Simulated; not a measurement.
# LiCaBr2: the cost of one run

Computed with an electronic-structure code (DFT PBE, scalar-relativistic, plane waves, PAW, unless a step's input says otherwise).

**1. The starting structure**

It takes space group P6_3/mmc (No. 194, hexagonal). Conventional cell: a = 3.664 Å, b = 3.664 Å, c = 11.262 Å, α = 90.00°, β = 90.00°, γ = 120.00°. Li (site symmetry -3m) has 6 Br at 2.38 Å in its first shell of neighbours. Ca (site symmetry -6m2) is surrounded by 6 Br at 2.72 Å. Br (site symmetry 3m) is surrounded by 3 Li at 2.38 Å and 3 Ca at 2.72 Å.

Structure file:

```
Li Ca Br
1.0
     3.66429    0.00000    0.00000
    -1.83215    3.17337    0.00000
     0.00000    0.00000   11.26194
Li Ca Br
2 2 4
Cartesian
  0.0000 0.0000 0.0000
  0.0000 0.0000 5.6310
  0.0000 2.1156 8.4465
  1.8321 1.0578 2.8155
  1.8321 1.0578 10.1619
  1.8321 1.0578 6.7310
  0.0000 2.1156 4.5310
  0.0000 2.1156 1.1000
```

A structure generator made this guess: Li between sheets of the NbS2 type, stage 1 (P6_3/mmc, No. 194). Its size is a rough estimate.

**2. Probe: one point on a coarse mesh**

File input.yaml:

```yaml
crystal:
  lattice:
    - [3.66429299, 0.0, 0.0]
    - [-1.83214649, 3.17337081, 0.0]
    - [0.0, 0.0, 11.2619449]
  atoms:
    - { symbol: Li, position: [0.0, 0.0, 0.0] }
    - { symbol: Li, position: [0.0, 0.0, 0.5] }
    - { symbol: Ca, position: [0.33333333, 0.66666667, 0.75] }
    - { symbol: Ca, position: [0.66666667, 0.33333333, 0.25] }
    - { symbol: Br, position: [0.66666667, 0.33333333, 0.90232593] }
    - { symbol: Br, position: [0.66666667, 0.33333333, 0.59767407] }
    - { symbol: Br, position: [0.33333333, 0.66666667, 0.40232593] }
    - { symbol: Br, position: [0.33333333, 0.66666667, 0.09767407] }
basis:
  ecutwfc: 420
kpoints:
  mp_grid: { grid: [6, 6, 2] }
hamiltonian:
  xc: pbe
scf:
  occupations: { method: gaussian, width: 0.1 }
  lower_state_search: "off"
output:
  forces: true
  stress: true
  eigenvalues: true
```

Launch:

```bash
dft run input.yaml --threads 1 --pin off --max-ram 2560MiB --backend cpu --events-out ev --progress --plain --runs-dir out
```

Q: Estimate wall time and peak memory on 1 thread of Arm Neoverse N1, shared host.

About 7.6 s, with a peak of 0.36 GiB.
